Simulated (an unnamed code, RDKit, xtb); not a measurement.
**Isomers of C5H6ClNO2, a sample narrowed down**

A sample of isomers of C5H6ClNO2 is drawn. Aim: find which of them has the lowest free energy at 298.15 K, then its properties. The sample is small against all isomers, and the most stable one of this formula need not be in it.

The funnel: GFN2-xTB relaxations, single points with a density functional, relaxations at r2SCAN-D4/def2-SVP, harmonic vibrations (at GFN2-xTB), and a last energy at a higher level. All values are calculated.

## 1. Candidates

Isomers were taken from a list of plausible structures; this is a sample, not all of them. That gives 6 candidates.

```csv
label,SMILES,spin
c211,C=C(Cl)/C(=N\C)C(=O)O,singlet
c349,CCOc1oncc1Cl,singlet
c672,COCc1oncc1Cl,singlet
c693,C=CO/C(=C\Cl)C(N)=O,singlet
c982,COCc1cc(Cl)on1,singlet
c991,CCOc1cc(Cl)on1,singlet
```

Candidates are built by distance geometry, with a force field where one applies, in up to four conformers (letters a to d).

## 2. First filter: tight binding

All 18 starts are relaxed the same way. One of them, c693b (taken from a list of plausible isomers, embedded by distance geometry and MMFF94), in full:

Contents of start.xyz:

```xyz
15
c693b
C     -1.242986    -0.974045    -0.701836
C     -1.528816     0.243133    -1.068992
C     -1.063485     1.394047     0.938799
C     -2.011241     1.368532     1.921210
C      0.377786     1.582916     1.388140
Cl    -3.658995     1.271993     1.666099
N      1.264386     1.723580     0.346556
O     -1.403173     1.467313    -0.364742
O      0.748574     1.529544     2.557893
H     -1.400040    -1.823446    -1.341143
H     -0.814009    -1.238506     0.329165
H     -1.972082     0.445478    -2.053975
H     -1.739285     1.383159     2.960669
H      0.908814     1.733210    -0.637965
H      2.220927     1.796823     0.566036
```

On the command line:

```bash
xtb start.xyz --gfn 2 --opt
```

What it wrote, cut to the lines that bear on the results:

```text
* xtb version 6.7.1
[...]
          :  # basis functions                  48          :
[...]
          :  # electrons                        50          :
[...]
          :  Hamiltonian                  GFN2-xTB          :
[...]
          :  net charge                          0          :
          :  unpaired electrons                  0          :
[...]
   *** convergence criteria satisfied after 14 iterations ***
[...]
   *** GEOMETRY OPTIMIZATION CONVERGED AFTER 27 ITERATIONS ***
[...]
   *** convergence criteria satisfied after 3 iterations ***
[...]
         ::                     SUMMARY                     ::
         :::::::::::::::::::::::::::::::::::::::::::::::::::::
         :: total energy             -29.319320514097 Eh    ::
         :: gradient norm              0.000767964783 Eh/a0 ::
         :: HOMO-LUMO gap              3.223391026061 eV    ::
         ::.................................................::
         :: SCC energy               -29.635385573703 Eh    ::
         :: -> isotropic ES            0.053260694052 Eh    ::
         :: -> anisotropic ES          0.002300127095 Eh    ::
         :: -> anisotropic XC          0.006476730431 Eh    ::
         :: -> dispersion             -0.012418739293 Eh    ::
         :: repulsion energy           0.316065059605 Eh    ::
         :: add. restraining           0.000000000000 Eh    ::
         :: total charge               0.000000000000 e     ::
         :::::::::::::::::::::::::::::::::::::::::::::::::::::
[...]
        25        2.0000           -0.3924982             -10.6804 (HOMO)
        26                         -0.2740408              -7.4570 (LUMO)
[...]
     #   Z          covCN         q      C6AA      α(0)
     1   6          2.834    -0.122    31.100     9.139
     2   6          2.781     0.101    25.756     8.312
     3   6          2.874     0.094    25.910     8.344
     4   6          2.809     0.029    27.339     8.566
     5   6          2.753     0.274    22.372     7.745
     6  17          0.925    -0.122   102.948    15.523
     7   7          2.641    -0.254    26.601     7.660
     8   8          1.707    -0.241    18.000     5.728
     9   8          0.859    -0.424    22.167     6.312
    10   1          0.926     0.054     2.276     2.359
    11   1          0.926     0.052     2.289     2.366
    12   1          0.925     0.054     2.268     2.355
    13   1          0.926     0.102     1.763     2.077
    14   1          0.860     0.203     1.091     1.636
[...]
molecular dipole:
                 x           y           z       tot (Debye)
 q only:        0.528      -0.074      -1.166
   full:        0.351      -0.106      -1.406       3.693
molecular quadrupole (traceless):
[...]
          | TOTAL ENERGY              -29.319320514097 Eh   |
          | GRADIENT NORM               0.000767964783 Eh/α |
          | HOMO-LUMO GAP               3.223391026061 eV   |
           -------------------------------------------------
[...]
```

## 3. Distinct minima at GFN2-xTB

18 of the 18 relaxations converged. 18 distinct structures remain:

```csv
label,start,SMILES after,spin,energy (kcal/mol)
c991b,drawn,CCOc1cc(Cl)on1,singlet,0.0
c991a,drawn,CCOc1cc(Cl)on1,singlet,0.8
c349c,drawn,CCOc1oncc1Cl,singlet,2.0
c349a,drawn,CCOc1oncc1Cl,singlet,2.6
c349d,drawn,CCOc1oncc1Cl,singlet,4.5
c349b,drawn,CCOc1oncc1Cl,singlet,5.1
c211a,drawn,C=C(Cl)/C(=N\C)C(=O)O,singlet,7.9
c211b,drawn,C=C(Cl)/C(=N\C)C(=O)O,singlet,8.4
c693b,drawn,C=CO/C(=C\Cl)C(N)=O,singlet,11.2
c693a,drawn,C=CO/C(=C\Cl)C(N)=O,singlet,11.5
c672b,drawn,COCc1oncc1Cl,singlet,11.7
c672c,drawn,COCc1oncc1Cl,singlet,11.9
c982b,drawn,COCc1cc(Cl)on1,singlet,12.0
c982a,drawn,COCc1cc(Cl)on1,singlet,13.1
c672a,drawn,COCc1oncc1Cl,singlet,13.2
c982c,drawn,COCc1cc(Cl)on1,singlet,13.7
c693c,drawn,C=CO/C(=C\Cl)C(N)=O,singlet,15.9
c693d,drawn,C=CO/C(=C\Cl)C(N)=O,singlet,16.7
```

## 4. Single points on the low minima

A choice of the minima (the low ones first, few conformers of a pattern, up to a cap) and the lowest that fell apart get a single point at r2SCAN-D4/def2-SVP on the tight-binding geometry, and one at HF/STO-3G for comparison. The lowest singlets are also tried as triplets at the same geometry (label ending in t). Within 30 kcal/mol but not screened, among others: c349d, c349b, c672a, c982c, c693c, c693d. The first, c991b:

Contents of input.yaml:

```yaml
basis:
  gaussian:
    orbitals: def2-SVP
crystal:
  periodic: [false, false, false]
  atoms:
    - {symbol: C, position_ang: [-1.181198, 1.021245, 1.575581]}
    - {symbol: C, position_ang: [0.017507, 1.465943, 0.750550]}
    - {symbol: C, position_ang: [0.169176, -0.237676, -0.846584]}
    - {symbol: C, position_ang: [0.734809, -1.359373, -1.524799]}
    - {symbol: C, position_ang: [-0.169507, -1.595677, -2.514360]}
    - {symbol: Cl, position_ang: [-0.208868, -2.757857, -3.739863]}
    - {symbol: "N", position_ang: [-0.960905, 0.123770, -1.406005]}
    - {symbol: O, position_ang: [0.728404, 0.360866, 0.192443]}
    - {symbol: O, position_ang: [-1.181013, -0.720644, -2.453656]}
    - {symbol: H, position_ang: [-0.867407, 0.325937, 2.350413]}
    - {symbol: H, position_ang: [-1.640651, 1.887634, 2.041944]}
    - {symbol: H, position_ang: [-1.911972, 0.536676, 0.934211]}
    - {symbol: H, position_ang: [0.755723, 1.972878, 1.376088]}
    - {symbol: H, position_ang: [-0.305961, 2.128508, -0.058106]}
    - {symbol: H, position_ang: [1.642578, -1.873803, -1.301879]}
hamiltonian:
  xc: {name: r2SCAN}
  dispersion: d4
scf:
  lower_state_search: off
```

On the command line:

```bash
dft run input.yaml --threads 4 --pin off --max-ram 7830MiB --events-out events.jsonl --progress --plain --runs-dir runs
```

What it wrote, cut to the lines that bear on the results:

```text
Warning: RAYON_NUM_THREADS=4 ignored (pool sized by the plan → 4); use --threads N
Functional definition: r2SCAN
  name "r2SCAN"
[...]
1791 factors; their error is unknown
[...]
mean field -23368.81705898 eV, -858.7881869642 hartree, gradient 4.0e-6 eV, S^2 0.000000; 0 other end points of the search recorded, 0 dependent functions left out
reference -23368.81706891 eV, -858.7881873292 hartree; 38, 38 occupied and 122, 122 virtual orbitals, 1791 factors
Total energy: -23368.92408230 eV, -858.7921199988 hartree
Checks for a lower state left out: stability, starts, cluster_reference, orbital_swaps, neighbouring_geometries, increment
```

Run time: 2.6 s. Hardware: 4 threads of Arm Neoverse V1, shared host; peak memory 0.23 GiB.

Relative energies in kcal/mol, each column from its lowest structure that stays in one piece:

```csv
label,SMILES,spin,GFN2-xTB,HF/STO-3G,r2SCAN-D4/def2-SVP
c693a,C=CO/C(=C\Cl)C(N)=O,singlet,11.5,51.2,0.0
c211a,C=C(Cl)/C(=N\C)C(=O)O,singlet,7.9,43.0,0.2
c211b,C=C(Cl)/C(=N\C)C(=O)O,singlet,8.4,42.1,0.9
c693b,C=CO/C(=C\Cl)C(N)=O,singlet,11.2,53.0,1.0
c991a,CCOc1cc(Cl)on1,singlet,0.8,0.4,17.6
c991b,CCOc1cc(Cl)on1,singlet,0.0,1.2,18.1
c349a,CCOc1oncc1Cl,singlet,2.6,0.0,21.1
c349c,CCOc1oncc1Cl,singlet,2.0,0.6,21.3
c982b,COCc1cc(Cl)on1,singlet,12.0,8.0,27.1
c982a,COCc1cc(Cl)on1,singlet,13.1,8.5,28.1
c672c,COCc1oncc1Cl,singlet,11.9,7.9,28.7
c672b,COCc1oncc1Cl,singlet,11.7,7.5,28.8
c211at,C=C(Cl)/C(=N\C)C(=O)O,triplet,–,–,71.2
c693at,C=CO/C(=C\Cl)C(N)=O,triplet,–,–,76.3
```

Measured from c693a, GFN2-xTB misplaces c349c by 31 kcal/mol against r2SCAN-D4/def2-SVP, so minima dropped on its energies alone could hide the lowest isomer.

## 5. Refinement at r2SCAN-D4/def2-SVP

3 candidates are relaxed at r2SCAN-D4/def2-SVP (chosen among the lowest in one piece, one conformer a pattern). The first, c693a:

Contents of input.yaml:

```yaml
basis:
  gaussian: {orbitals: def2-SVP}
crystal:
  periodic: [false, false, false]
  atoms:
    - {symbol: C, position_ang: [-2.468758, -0.241007, -2.623285]}
    - {symbol: C, position_ang: [-1.517485, -0.276078, -1.707282]}
    - {symbol: C, position_ang: [-0.699008, 0.526190, 0.357612]}
    - {symbol: C, position_ang: [0.451800, 1.098354, -0.009175]}
    - {symbol: C, position_ang: [-0.919329, 0.296628, 1.829560]}
    - {symbol: Cl, position_ang: [0.909559, 1.557840, -1.596404]}
    - {symbol: "N", position_ang: [-2.127487, -0.223185, 2.119506]}
    - {symbol: O, position_ang: [-1.748930, 0.157954, -0.427719]}
    - {symbol: O, position_ang: [-0.076437, 0.553036, 2.660806]}
    - {symbol: H, position_ang: [-2.301233, -0.645154, -3.602578]}
    - {symbol: H, position_ang: [-3.433772, 0.184959, -2.412656]}
    - {symbol: H, position_ang: [-0.539432, -0.701557, -1.889315]}
    - {symbol: H, position_ang: [1.172187, 1.335057, 0.758482]}
    - {symbol: H, position_ang: [-2.803540, -0.382791, 1.392405]}
    - {symbol: H, position_ang: [-2.372910, -0.381667, 3.081828]}
hamiltonian: {xc: {name: r2SCAN}, dispersion: d4}
scf: {lower_state_search: off}
relax: {f_tol: 0.006}
```

On the command line:

```bash
dft run input.yaml --threads 4 --pin off --max-ram 7830MiB --events-out events.jsonl --progress --plain --runs-dir runs
```

What it wrote:

```text
Warning: RAYON_NUM_THREADS=4 ignored (pool sized by the plan → 4); use --threads N
The last accepted step is kept in runs//last_step.txt (removed where the run ends without a failure and the disk answers)
[... 2 set-up lines as earlier in the session ...]
  parameter k0 = 0.174
  parameter k1 = 0.065
  parameter a1 = 4.9479
  exchange = r2scan_x(k0 = k0, k1 = k1, a1 = a1)
  correlation = r2scan_c
these checks for a lower state are left out or cut short: stability, starts, cluster_reference, orbital_swaps, neighbouring_geometries, increment
1791 factors; their error is unknown
mean field evaluation 1: about -23357.0468 eV, gradient 7.5e1 eV
mean field evaluation 2: about -23343.9142 eV, gradient 1.1e2 eV
mean field evaluation 4: about -23369.5322 eV, gradient 8.7e0 eV
mean field evaluation 8: about -23369.6908 eV, gradient 1.6e-1 eV
mean field evaluation 16: about -23369.5959 eV, gradient 6.6e-4 eV
mean field -23369.59591414 eV, -858.8168093636 hartree, gradient 2.4e-6 eV, S^2 0.000000; 0 other end points of the search recorded, 0 dependent functions left out
the calculation of the forces begins
reference -23369.59592424 eV, -858.8168097347 hartree; 38, 38 occupied and 122, 122 virtual orbitals, 1791 factors
relax step   1: F+E_penalty+E_count = -23369.70782773 eV  Δ(F+E_penalty+E_count) = +0.000e0 eV  max|allowed force component| = 6.279e-1 eV/Å  Δτ_max = 0.0000 Å  (22 SCF iters, accepted)
these checks for a lower state are left out or cut short: stability, starts, cluster_reference, orbital_swaps, neighbouring_geometries, increment
1791 factors; their error is unknown
mean field evaluation 32: about -23369.6421 eV, gradient 2.4e-3 eV
mean field -23369.64205571 eV, -858.8185050351 hartree, gradient 1.9e-6 eV, S^2 0.000000; 0 other end points of the search recorded, 0 dependent functions left out
the calculation of the forces begins
reference -23369.64206592 eV, -858.8185054103 hartree; 38, 38 occupied and 122, 122 virtual orbitals, 1791 factors
relax step   2: F+E_penalty+E_count = -23369.75337313 eV  Δ(F+E_penalty+E_count) = -4.555e-2 eV  max|allowed force component| = 1.659e-1 eV/Å  Δτ_max = 0.1242 Å  (21 SCF iters, accepted)
these checks for a lower state are left out or cut short: stability, starts, cluster_reference, orbital_swaps, neighbouring_geometries, increment
1791 factors; their error is unknown
mean field -23369.64966816 eV, -858.8187847873 hartree, gradient 1.6e-6 eV, S^2 0.000000; 0 other end points of the search recorded, 0 dependent functions left out
the calculation of the forces begins
reference -23369.64967836 eV, -858.8187851622 hartree; 38, 38 occupied and 122, 122 virtual orbitals, 1791 factors
relax step   3: F+E_penalty+E_count = -23369.76101192 eV  Δ(F+E_penalty+E_count) = -7.639e-3 eV  max|allowed force component| = 9.956e-2 eV/Å  Δτ_max = 0.0635 Å  (21 SCF iters, accepted)
[... from here on, the SCF cycles and remarks between the steps are left out ...]
relax step   4: F+E_penalty+E_count = -23369.75966395 eV  Δ(F+E_penalty+E_count) = +1.348e-3 eV  max|allowed force component| = 1.389e-1 eV/Å  Δτ_max = 0.0669 Å  (21 SCF iters, rejected (line search))
relax step   5: F+E_penalty+E_count = -23369.76515910 eV  Δ(F+E_penalty+E_count) = -4.147e-3 eV  max|allowed force component| = 5.425e-2 eV/Å  Δτ_max = 0.0333 Å  (21 SCF iters, accepted)
relax step   6: F+E_penalty+E_count = -23369.76929872 eV  Δ(F+E_penalty+E_count) = -4.140e-3 eV  max|allowed force component| = 9.641e-2 eV/Å  Δτ_max = 0.1000 Å  (21 SCF iters, accepted)
relax step   7: F+E_penalty+E_count = -23369.77053595 eV  Δ(F+E_penalty+E_count) = -1.237e-3 eV  max|allowed force component| = 7.402e-2 eV/Å  Δτ_max = 0.0207 Å  (21 SCF iters, accepted)
relax step   8: F+E_penalty+E_count = -23369.77110941 eV  Δ(F+E_penalty+E_count) = -5.735e-4 eV  max|allowed force component| = 4.580e-2 eV/Å  Δτ_max = 0.0204 Å  (22 SCF iters, accepted)
relax step   9: F+E_penalty+E_count = -23369.77130635 eV  Δ(F+E_penalty+E_count) = -1.969e-4 eV  max|allowed force component| = 3.513e-2 eV/Å  Δτ_max = 0.0110 Å  (22 SCF iters, accepted)
relax step  10: F+E_penalty+E_count = -23369.77145103 eV  Δ(F+E_penalty+E_count) = -1.447e-4 eV  max|allowed force component| = 2.473e-2 eV/Å  Δτ_max = 0.0185 Å  (22 SCF iters, accepted)
relax step  11: F+E_penalty+E_count = -23369.77148867 eV  Δ(F+E_penalty+E_count) = -3.764e-5 eV  max|allowed force component| = 1.219e-2 eV/Å  Δτ_max = 0.0074 Å  (22 SCF iters, accepted)
these checks for a lower state are left out or cut short: stability, starts, cluster_reference, orbital_swaps, neighbouring_geometries, increment
1791 factors; their error is unknown
mean field -23369.65968125 eV, -858.8191527616 hartree, gradient 1.5e-6 eV, S^2 0.000000; 0 other end points of the search recorded, 0 dependent functions left out
the calculation of the forces begins
reference -23369.65969146 eV, -858.8191531370 hartree; 38, 38 occupied and 122, 122 virtual orbitals, 1791 factors
relax step  12: F+E_penalty+E_count = -23369.77151581 eV  Δ(F+E_penalty+E_count) = -2.714e-5 eV  max|allowed force component| = 5.566e-3 eV/Å  Δτ_max = 0.0034 Å  (24 SCF iters, accepted)
Total energy: -23369.77152602 eV, -858.8232629813 hartree
Atom 0 at    -2.498918    -0.293939    -2.598949 Å, force    -0.002533     0.003187    -0.000391 eV/Å
Atom 1 at    -1.551307    -0.262763    -1.661776 Å, force     0.000236    -0.005035    -0.005566 eV/Å
Atom 2 at    -0.684105     0.623554     0.355386 Å, force     0.000398    -0.001278     0.000432 eV/Å
Atom 3 at     0.500414     1.160176     0.005518 Å, force     0.003543    -0.000310     0.002550 eV/Å
Atom 4 at    -0.908916     0.269507     1.801280 Å, force    -0.004467     0.000705     0.000095 eV/Å
Atom 5 at     0.899400     1.708746    -1.571980 Å, force     0.000368     0.001672    -0.001248 eV/Å
Atom 6 at    -2.135203    -0.259521     2.049121 Å, force    -0.002996     0.002667    -0.003447 eV/Å
Atom 7 at    -1.747101     0.401100    -0.473305 Å, force    -0.000985     0.001876     0.005163 eV/Å
Atom 8 at    -0.051335     0.445384     2.651740 Å, force     0.002069    -0.000626     0.001046 eV/Å
Atom 9 at    -2.334100    -0.872954    -3.508167 Å, force     0.000964    -0.001047     0.000806 eV/Å
Atom 10 at    -3.436261     0.254139    -2.476508 Å, force     0.001156    -0.000877     0.000905 eV/Å
Atom 11 at    -0.590144    -0.783208    -1.738479 Å, force     0.000518     0.000704    -0.000204 eV/Å
Atom 12 at     1.265634     1.286573     0.774221 Å, force    -0.001924    -0.000340    -0.001297 eV/Å
Atom 13 at    -2.829056    -0.335455     1.316419 Å, force     0.000939    -0.001172     0.000246 eV/Å
Atom 14 at    -2.373777    -0.482760     3.007266 Å, force     0.002713    -0.000126     0.000909 eV/Å
Dipole moment:    -0.484980    -0.295185    -0.235401 e Å
Checks for a lower state left out: stability, starts, cluster_reference, orbital_swaps, neighbouring_geometries, increment
```

It took 36 s on 4 threads of Arm Neoverse V1, shared host; peak memory 0.24 GiB.

Energy change by step (eV): 0.0000, -0.0455, -0.0532, -0.0518, -0.0573, -0.0615, -0.0627, -0.0633, -0.0635, -0.0636, -0.0637, -0.0637.

After the run. Bond lengths: C1–C2 1.333 Å, C3–C4 1.347 Å, C3–C5 1.505 Å, C4–Cl6 1.717 Å, C5–N7 1.358 Å, C2–O8 1.375 Å, C3–O8 1.366 Å, C5–O9 1.221 Å, C1–H10 1.090 Å, C1–H11 1.093 Å, C2–H12 1.096 Å, C4–H13 1.092 Å, N7–H14 1.012 Å, N7–H15 1.012 Å. Some angles: C1–C2–O8 121.2°, C3–C4–Cl6 124.8°, C4–C3–C5 118.3°, C4–C3–O8 126.3°, C5–C3–O8 115.3°, C3–C5–N7 113.7°, C3–C5–O9 122.0°, N7–C5–O9 124.3°, C2–O8–C3 119.5°, C1–C2–H12 124.3°.

## 6. The relaxed candidates

```csv
label,spin,r2SCAN-D4/def2-SVP (kcal/mol),"r2SCAN-D4/def2-SVP, relaxed (kcal/mol)",time
c211a,singlet,0.2,0.0,54 s
c693a,singlet,0.0,0.4,36 s
c991a,singlet,17.6,18.2,18 s
```

c211a: Bond lengths: C1–C2 1.336 Å, C2–C3 1.494 Å, C3–C5 1.511 Å, C2–Cl6 1.747 Å, C3–N7 1.275 Å, C4–N7 1.435 Å, C5–O8 1.209 Å, C5–O9 1.338 Å, C1–H10 1.092 Å, C1–H11 1.093 Å, C4–H12 1.103 Å, C4–H13 1.104 Å, C4–H14 1.105 Å, O9–H15 0.973 Å. Some angles: C1–C2–C3 125.3°, C1–C2–Cl6 121.6°, C3–C2–Cl6 113.1°, C2–C3–C5 114.3°, C2–C3–N7 126.8°, C5–C3–N7 118.9°, C3–C5–O8 122.8°, C3–C5–O9 113.3°, O8–C5–O9 123.9°, C3–N7–C4 122.6°.

c693a: Bond lengths: C1–C2 1.333 Å, C3–C4 1.347 Å, C3–C5 1.505 Å, C4–Cl6 1.717 Å, C5–N7 1.358 Å, C2–O8 1.375 Å, C3–O8 1.366 Å, C5–O9 1.221 Å, C1–H10 1.090 Å, C1–H11 1.093 Å, C2–H12 1.096 Å, C4–H13 1.092 Å, N7–H14 1.012 Å, N7–H15 1.012 Å. Some angles: C1–C2–O8 121.2°, C3–C4–Cl6 124.8°, C4–C3–C5 118.3°, C4–C3–O8 126.3°, C5–C3–O8 115.3°, C3–C5–N7 113.7°, C3–C5–O9 122.0°, N7–C5–O9 124.3°, C2–O8–C3 119.5°, C1–C2–H12 124.3°.

c991a: Bond lengths: C1–C2 1.507 Å, C3–C4 1.427 Å, C4–C5 1.365 Å, C5–Cl6 1.699 Å, C3–N7 1.322 Å, C2–O8 1.440 Å, C3–O8 1.327 Å, C5–O9 1.337 Å, N7–O9 1.399 Å, C1–H10 1.100 Å, C1–H11 1.100 Å, C1–H12 1.100 Å, C2–H13 1.104 Å, C2–H14 1.104 Å, C4–H15 1.086 Å. Some angles: C1–C2–O8 107.5°, C3–C4–C5 101.7°, C4–C3–N7 113.0°, C4–C3–O8 124.3°, N7–C3–O8 122.7°, C4–C5–Cl6 131.5°, C4–C5–O9 111.8°, Cl6–C5–O9 116.7°, C3–N7–O9 104.8°, C2–O8–C3 116.1°.

## 7. Are they minima? Harmonic frequencies

The lowest few in one piece go on as finalists. In this search the thermal terms come from GFN2-xTB at its own nearest minimum. The first, c211a:

Contents of start.xyz:

```xyz
15
c211a
C     -2.566543     0.140766     1.517582
C     -1.288021    -0.245329     1.557357
C     -0.316961    -0.132205     0.427102
C     -1.425827    -1.660227    -1.019850
C      0.827755     0.820992     0.682591
Cl    -0.605288    -1.009920     2.972266
N     -0.376593    -0.736537    -0.693893
O      0.848177     1.583447     1.620786
O      1.794356     0.745178    -0.239563
H     -3.229127     0.017007     2.377010
H     -2.956913     0.612832     0.611883
H     -0.962082    -2.572874    -1.429289
H     -2.018896    -1.234344    -1.847799
H     -2.108852    -1.925188    -0.192760
H      2.453499     1.413182     0.018300
```

On the command line:

```bash
xtb start.xyz --gfn 2 --ohess tight
```

What it wrote, cut to the lines that bear on the results:

```text
* xtb version 6.7.1
[...]
          :  # basis functions                  48          :
[...]
          :  # electrons                        50          :
[...]
          :  Hamiltonian                  GFN2-xTB          :
[...]
          :  net charge                          0          :
          :  unpaired electrons                  0          :
[...]
   *** convergence criteria satisfied after 15 iterations ***
[...]
   *** GEOMETRY OPTIMIZATION CONVERGED AFTER 22 ITERATIONS ***
[...]
   *** convergence criteria satisfied after 3 iterations ***
[...]
         ::                     SUMMARY                     ::
         :::::::::::::::::::::::::::::::::::::::::::::::::::::
         :: total energy             -29.324665972611 Eh    ::
         :: gradient norm              0.000252820003 Eh/a0 ::
         :: HOMO-LUMO gap              2.473107752048 eV    ::
         ::.................................................::
         :: SCC energy               -29.629854034439 Eh    ::
         :: -> isotropic ES            0.056051284958 Eh    ::
         :: -> anisotropic ES          0.001031521422 Eh    ::
         :: -> anisotropic XC          0.012462629516 Eh    ::
         :: -> dispersion             -0.012418983370 Eh    ::
         :: repulsion energy           0.305188061828 Eh    ::
         :: add. restraining           0.000000000000 Eh    ::
         :: total charge               0.000000000000 e     ::
         :::::::::::::::::::::::::::::::::::::::::::::::::::::
[...]
        25        2.0000           -0.3895754             -10.6009 (HOMO)
        26                         -0.2986901              -8.1278 (LUMO)
[...]
molecular dipole:
                 x           y           z       tot (Debye)
 q only:       -0.428      -0.502      -1.015
   full:       -0.436      -0.451      -0.599       2.205
molecular quadrupole (traceless):
[...]
          | TOTAL ENERGY              -29.324665972846 Eh   |
          | TOTAL ENTHALPY            -29.210469342197 Eh   |
          | TOTAL FREE ENERGY         -29.257354954471 Eh   |
          | GRADIENT NORM               0.000251839189 Eh/α |
[...]
```

(Continued in part 2 of 2.)
